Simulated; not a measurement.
# Si: properties of a relaxed candidate, part 3 of 3

The task, for Si: see whether it has a gap, which orbitals make up the states near it and how charge is shared, tighten the relaxation, compute its phonons and get the carriers' masses.

DFT PBE, scalar-relativistic, plane waves, PAW. Earlier steps stand in the parts before.

**6. Linear response at Γ**

Input file input.yaml:

```yaml
crystal:
  lattice:
    - [3.8620124199, 0.0, 0.0]
    - [-1.93100621, 3.3446008653, 0.0]
    - [0.0, 0.0, 18.9895717261]
  atoms:
    - { symbol: Si, position: [0.0, 0.0, 0.8128194046] }
    - { symbol: Si, position: [0.0, 0.0, 0.3128194046] }
    - { symbol: Si, position: [0.3333333333, 0.6666666667, 0.9791970302] }
    - { symbol: Si, position: [0.6666666667, 0.3333333333, 0.4791970302] }
    - { symbol: Si, position: [0.3333333333, 0.6666666667, 0.6453957257] }
    - { symbol: Si, position: [0.6666666667, 0.3333333333, 0.1453957257] }
    - { symbol: Si, position: [0.0, 0.0, 0.6871805954] }
    - { symbol: Si, position: [0.0, 0.0, 0.1871805954] }
    - { symbol: Si, position: [0.3333333333, 0.6666666667, 0.8546042743] }
    - { symbol: Si, position: [0.6666666667, 0.3333333333, 0.3546042743] }
    - { symbol: Si, position: [0.3333333333, 0.6666666667, 0.5208029698] }
    - { symbol: Si, position: [0.6666666667, 0.3333333333, 0.0208029698] }
basis:
  ecutwfc: 420
kpoints:
  mp_grid: { grid: [12, 12, 2] }
hamiltonian:
  xc: pbe
scf:
  occupations: { method: fixed }
output:
  eigenvalues: true
phonons:
  method: dfpt
  dielectric: true
  rigid_motions: translations
```

Command:

```bash
$ dft run input.yaml --threads 1 --pin off --max-ram 2560MiB --backend cpu --events-out ev --progress --plain --runs-dir out
```

What it wrote:

```text
Warning: RAYON_NUM_THREADS=1 ignored (pool sized by the plan → 1); use --threads N
Engine: dft, aarch64-unknown-linux-gnu
Pseudopotentials: kind: paw
Pseudopotential: Si, paw, valence charge 4, recommended cutoff 420 eV (normal), Si.paw
Functional definition: PBE
  parameter kappa = 0.804
  parameter beta = 0.06672455060314922
  exchange = pbe_x(kappa = kappa, mu = beta*pi^2/3)
  correlation = pbe_c(beta = beta)
Crystal: 12 atoms, lattice volume = 245.286 Å³
Basis set: ecut = 420 eV, 4827 PW (Γ), exchange–correlation on 54×54×256 points (8 copies of the dense FFT grid, shifted against one another)
Bands: 36, of which v1, the nominal top of the filled ones, is band 24 counted from 1 (23 counted from 0)
Symmetry: 24 space group operations
k-points: 86 of 288 (irreducible under 2 space group operations, time reversal used)
Non-local potential: Si, projectors of the file, l = 0: 2, l = 1: 2, l = 2: 2
PAW form: soft (Blöchl's): semilocal exchange-correlation on the pseudo side does not see the compensation charge
PAW one-centre angular grid: Si, 110 points (default); XC on 64 Gauss nodes
Initial density: superposition of atomic densities (neutral atoms: chi_scale 0, normalization atom), corrected by the library's trained network
Initial wavefunctions: pseudopotential atomic-orbital guess
Functional: x = pbe(κ = 0.804, μ = 0.2195149727645171), c = pbe(β = 0.06672455060314922)
SCF iter   1: F=—  HF=-7629.695819 eV  |F-HF|=—  |Δ(HF+E_count)|=         —  Δρ=1.37e-3  dr2=4.30e-3  ethr=1.77e-3  ⟨swp⟩=5.1  Hψ=12966  notcnv=0  defer=783
preconditioner: auto → Resta (q_TF=auto, 2.079 Å⁻¹)  ε∞=5.4  [insulator: Δε(μ)=0.602 eV  Ē_g=7.837 eV  n_scr=42 (ndim 8)  ℏωp=16.4 eV  f_vac=0.000  ε∞_Penn≈5.4]
SCF iter   2: F=—  HF=-7629.697644 eV  |F-HF|=—  |Δ(HF+E_count)|=   1.83e-3  Δρ=7.10e-4  dr2=1.11e-3  ethr=8.96e-6  ⟨swp⟩=2.5  Hψ=5873  notcnv=0  defer=859
SCF iter   3: F=—  HF=-7629.698067 eV  |F-HF|=—  |Δ(HF+E_count)|=   4.22e-4  Δρ=1.27e-4  dr2=5.23e-5  ethr=2.31e-6  ⟨swp⟩=2.5  Hψ=4460  notcnv=0  defer=859
SCF iter   4: F=—  HF=-7629.698093 eV  |F-HF|=—  |Δ(HF+E_count)|=   2.64e-5  Δρ=2.94e-5  dr2=3.41e-6  ethr=1.09e-7  ⟨swp⟩=2.7  Hψ=4912  notcnv=0  defer=713
SCF iter   5: F=—  HF=-7629.698157 eV  |F-HF|=—  |Δ(HF+E_count)|=   6.42e-5  Δρ=9.96e-6  dr2=4.18e-7  ethr=7.10e-9  ⟨swp⟩=2.0  Hψ=4677  notcnv=0  defer=632
SCF iter   6: F=—  HF=-7629.698157 eV  |F-HF|=—  |Δ(HF+E_count)|=   7.64e-8  Δρ=3.03e-6  dr2=2.64e-8  ethr=8.72e-10  ⟨swp⟩=2.2  Hψ=3892  notcnv=0  defer=632
SCF iter   7: F=—  HF=-7629.698157 eV  |F-HF|=—  |Δ(HF+E_count)|=   3.56e-8  Δρ=6.07e-7  dr2=1.27e-9  ethr=5.50e-11  ⟨swp⟩=2.1  Hψ=4634  notcnv=0  defer=632
SCF iter   8: F=-7629.698157 eV  HF=-7629.698157 eV  |F-HF|=3.09e-11  |Δ(HF+E_count)|=  6.77e-10  Δρ=7.63e-8  dr2=2.71e-11  ethr=1.00e-12  ⟨swp⟩=15.0  Hψ=25492  notcnv=0
SCF 1 converged in 8 iterations: F = -7629.698157 eV  dr2 = 2.71e-11
DFPT response loops at Γ: preconditioner auto → Resta (q_TF=auto, 2.079 Å⁻¹)  ε∞=10.0 (no band partly filled); β = 1.00, the filter's whole step (`scf.mixing.beta` (0.50) is not read by the response loops at its default; to damp them type it under 1.00, their step now; it binds the ground state too); Broyden in place of MSR1
Step cancelled. What follows is not a result of the run: it is the report of the last solve that finished, which converged after 8 SCF iterations.
Free energy (F): -7629.698157 eV
Harris-Foulkes:  -7629.698157 eV  (|F-HF|=3.09e-11)
Internal energy: -7629.698157 eV  (E = F + TS)
E sigma→0 (E₀):  -7629.698157 eV
Fermi energy:    6.087358 eV
--- Per-component energies (eV) ---
  E_band       = 48.316276
  E_kinetic    = 480.873512
  E_local      = -337.525702  (includes V_loc(G=0)·N_el)
  E_nonlocal   = 310.460769
  E_hartree    = 91.507028
  E_xc         = -660.758522
  E_vxc        = -558.963665  (∫ρ·V_xc dr)
  E_paw        = -6153.181123  (= ΣΔE_a)
  E_vpaw       = -29.542724  (= ΣTr[D̂ρ^β])
  E_aug_tail   = 0.000076  (compensation charges beyond the density's cutoff)
  E_ewald      = -1361.074194
  E_smearing   = -0.000000  (= −TS)
  E_closure    = 0.000000  (closes the sum)
  Σ components = -7629.698157   (vs F -7629.698157, Δ=0.00e0)
--- Band table (eV; the first three rows and the last of 86) ---
  k-point 0: bands = ["-5.8136", "-5.4673", "-5.4522", "-4.4699", "-4.4653", "-3.5451", "-0.8626", "0.7165", "0.7396", "3.6183", "3.6298", "4.8024", "4.8024", "4.9887", "4.9887", "5.0641", "5.0641", "5.5674", "5.5674", "5.6755", "5.6755", "5.9836", "6.0874", "6.0874", "7.3756", "7.5469", "7.7750", "8.2507", "8.4520", "8.4520", "8.5146", "8.6073", "8.8730", "8.8730", "9.2091", "9.2091"]
  k-point 1: bands = ["-5.7244", "-5.7244", "-5.0307", "-5.0307", "-3.8658", "-3.8658", "-0.3738", "-0.3738", "2.1062", "2.1062", "4.8576", "4.8576", "4.8576", "4.8576", "5.1256", "5.1256", "5.2904", "5.2904", "5.2904", "5.2904", "5.9427", "5.9427", "5.9427", "5.9427", "7.4363", "7.4363", "7.9899", "7.9899", "8.6238", "8.6238", "8.6238", "8.6238", "8.7134", "8.7134", "9.3138", "9.3138"]
  k-point 2: bands = ["-5.7340", "-5.3880", "-5.3732", "-4.3915", "-4.3873", "-3.4648", "-0.8235", "0.7428", "0.7662", "3.5564", "3.5644", "4.1268", "4.3614", "4.4367", "4.6126", "4.8347", "4.8813", "5.0462", "5.1562", "5.4578", "5.4850", "5.5369", "5.8642", "5.9801", "7.8730", "7.9920", "8.2601", "8.3675", "8.6528", "8.6847", "8.7626", "8.8052", "8.8932", "9.0997", "9.1084", "9.3535"]
  k-point 85: bands = ["-3.7359", "-3.7359", "-3.1355", "-3.1355", "-2.1129", "-2.1129", "-1.1281", "-1.1281", "-0.3401", "-0.3401", "0.4842", "0.4842", "2.0627", "2.0627", "2.1907", "2.1907", "2.6157", "2.6157", "3.0430", "3.0430", "3.8557", "3.8557", "4.3040", "4.3040", "7.6888", "7.6888", "8.5828", "8.5828", "9.0267", "9.0267", "9.8718", "9.8718", "10.3324", "10.3324", "10.4809", "10.4809"]
End of that report.
Error: SIGTERM received: cancelled by the caller after 147 completed visits to k-points in the stopped stage of the field's basis
The harmonic force constants that this run solved are whole in <dir>
```

It took 14 min on 1 thread of Arm Neoverse V1, shared host.

Time ran out before the run ended; nothing from it is used below.

**7. Band edges anywhere in the zone**

Input file input.yaml:

```yaml
crystal:
  lattice:
    - [3.8619381813, 0.0, 0.0]
    - [-1.9309690907, 3.3445365728, 0.0]
    - [0.0, 0.0, 18.989471111]
  atoms:
    - { symbol: Si, position: [0.0, 0.0, 0.8128172537] }
    - { symbol: Si, position: [0.0, 0.0, 0.3128172537] }
    - { symbol: Si, position: [0.3333333333, 0.6666666667, 0.9791894471] }
    - { symbol: Si, position: [0.6666666667, 0.3333333333, 0.4791894471] }
    - { symbol: Si, position: [0.3333333333, 0.6666666667, 0.6453900324] }
    - { symbol: Si, position: [0.6666666667, 0.3333333333, 0.1453900324] }
    - { symbol: Si, position: [0.0, 0.0, 0.6871827463] }
    - { symbol: Si, position: [0.0, 0.0, 0.1871827463] }
    - { symbol: Si, position: [0.3333333333, 0.6666666667, 0.8546099676] }
    - { symbol: Si, position: [0.6666666667, 0.3333333333, 0.3546099676] }
    - { symbol: Si, position: [0.3333333333, 0.6666666667, 0.5208105529] }
    - { symbol: Si, position: [0.6666666667, 0.3333333333, 0.0208105529] }
basis:
  ecutwfc: 420
kpoints:
  mp_grid: { grid: [12, 12, 2] }
  band_path: { path: [VBM, CBM], npoints: 2 }
hamiltonian:
  xc: pbe
scf:
  occupations: { method: gaussian, width: 0.02 }
output:
  forces: false
  stress: false
  eigenvalues: true
checkpoint:
  read: start.run
  write: ck
  compress: false
  write_wavefunctions: false
  write_every: 100000
```

Command:

```bash
$ dft run input.yaml --threads 1 --pin off --max-ram 2560MiB --backend cpu --events-out ev --progress --plain --runs-dir out
```

What it wrote, shortened:

```text
Warning: checkpoint.read: basis.xc_grid differs: saved 2, current 1 (points along each axis for each point of the dense box; where the key is left out runs that use forces, runs that use the stress, dielectric runs by a finite field, finite-displacement phonons, runs of [...]
Warning: RAYON_NUM_THREADS=1 ignored (pool sized by the plan → 1); use --threads N
[...]
Pseudopotentials: kind: paw
Pseudopotential: Si, paw, valence charge 4, recommended cutoff 420 eV (normal), Si.paw
Functional definition: PBE
[...]
Crystal: 12 atoms, lattice volume = 245.275 Å³
Basis set: ecut = 420 eV, 4827 PW (Γ)
[...]
NSCF: frozen V_eff on 28 k-points
NSCF: frozen V_eff on 28 k-points
NSCF: frozen V_eff on 28 k-points
NSCF: frozen V_eff on 12 k-points
NSCF: frozen V_eff on 3 k-points
NSCF: frozen V_eff on 12 k-points
NSCF: frozen V_eff on 12 k-points
NSCF: frozen V_eff on 12 k-points
NSCF: frozen V_eff on 9 k-points
NSCF: frozen V_eff on 3 k-points
NSCF: frozen V_eff on 9 k-points
NSCF: frozen V_eff on 3 k-points
NSCF: frozen V_eff on 3 k-points
SCF converged after 2 iterations
Free energy (F): -7629.698298 eV
[...]
E sigma→0 (E₀):  -7629.698298 eV
Fermi energy:    6.389760 eV
[...]
--- Band table (eV; the first three rows and the last of 38) ---
[...]
```

Wall time 42 s (1 thread of Arm Neoverse V1, shared host); peak memory 0.52 GiB.

start.run is the saved state of the run that this one goes on from.

**8. Levels beside the edges**

input.yaml: that of step 7 with these lines changed.

```diff
@@ -22,3 +22,2 @@
   mp_grid: { grid: [12, 12, 2] }
-  band_path: { path: [VBM, CBM], npoints: 2 }
 hamiltonian:
@@ -31,2 +30,35 @@
   eigenvalues: true
+  eigenstates:
+    kpoints:
+      - [0.0, 0.0, 0.0]
+      - [0.012292931, -0.006146466, 0.0]
+      - [-0.012292931, 0.006146466, 0.0]
+      - [0.0, 0.010645991, 0.0]
+      - [0.0, -0.010645991, 0.0]
+      - [0.0, 0.0, 0.060445364]
+      - [0.0, 0.0, -0.060445364]
+      - [0.008692415, 0.003181645, 0.0]
+      - [-0.008692415, -0.003181645, 0.0]
+      - [0.008692415, -0.004346207, 0.042741327]
+      - [-0.008692415, 0.004346207, -0.042741327]
+      - [0.0, 0.007527852, 0.042741327]
+      - [0.0, -0.007527852, -0.042741327]
+      - [0.007097327, 0.002597802, 0.034898147]
+      - [-0.007097327, -0.002597802, -0.034898147]
+      - [0.0, 0.419271, 0.0]
+      - [0.012292931, 0.413124534, 0.0]
+      - [-0.012292931, 0.425417466, 0.0]
+      - [0.0, 0.429916991, 0.0]
+      - [0.0, 0.408625009, 0.0]
+      - [0.0, 0.419271, 0.060445364]
+      - [0.0, 0.419271, -0.060445364]
+      - [0.008692415, 0.422452645, 0.0]
+      - [-0.008692415, 0.416089355, 0.0]
+      - [0.008692415, 0.414924793, 0.042741327]
+      - [-0.008692415, 0.423617207, -0.042741327]
+      - [0.0, 0.426798852, 0.042741327]
+      - [0.0, 0.411743148, -0.042741327]
+      - [0.007097327, 0.421868802, 0.034898147]
+      - [-0.007097327, 0.416673198, -0.034898147]
+    e_range: [-2.103433, 2.103433]
 checkpoint:
```

Command:

```bash
$ dft run input.yaml --threads 1 --pin off --max-ram 2560MiB --backend cpu --events-out ev --progress --plain --runs-dir out
```

What it wrote, shortened:

```text
[...]
NSCF: frozen V_eff on 30 k-points
SCF converged after 2 iterations
Free energy (F): -7629.698298 eV
[...]
E sigma→0 (E₀):  -7629.698298 eV
Fermi energy:    6.389760 eV
[...]
--- Band table (eV; the first three rows and the last of 38) ---
[...]
```

It took 26 s on 1 thread of Arm Neoverse V1, shared host; peak memory 0.52 GiB.

The search puts the valence top at k = (0.000, 0.000, 0.000) and the conduction bottom at (0.000, 0.419, 0.000), 0.60 eV apart.

Curvature masses (electron masses; step 0.02 1/Å; n/a where the band is flat or the point is no extremum):

```tsv
carrier	band	x	y	z	[110]	[101]	[011]	[111]
hole	24	0.83	0.85	0.65	0.84	0.73	0.74	0.77
hole	23	0.13	0.13	0.65	0.13	0.22	0.21	0.17
electron	25	0.13	1.88	1.45	0.24	0.24	1.62	0.33
```

**9. Outcome**

This closing draws on all 3 parts.

```
                                     quantity                                         value
                                          gap                 0.60 eV, indirect on the path
                            gap over the zone                             0.60 eV, indirect
valence top, conduction bottom (fractional k)  (0.000, 0.000, 0.000), (0.000, 0.419, 0.000)
                                  hole masses  0.13 to 0.85 m0 along the directions sampled
                              electron masses  0.13 to 1.88 m0 along the directions sampled
```

The gap is 0.60 eV, with the valence top at Γ and the conduction bottom between Γ and M on the path. Of the projected weight, the top eV of the valence band is Si 3p (98 %), and the lowest eV of the conduction band Si 3p (66 %) and Si 3s (34 %). The curvatures give 0.13 to 1.88 m0 for electrons and 0.13 to 0.85 m0 for holes. These cover the sampled directions only.
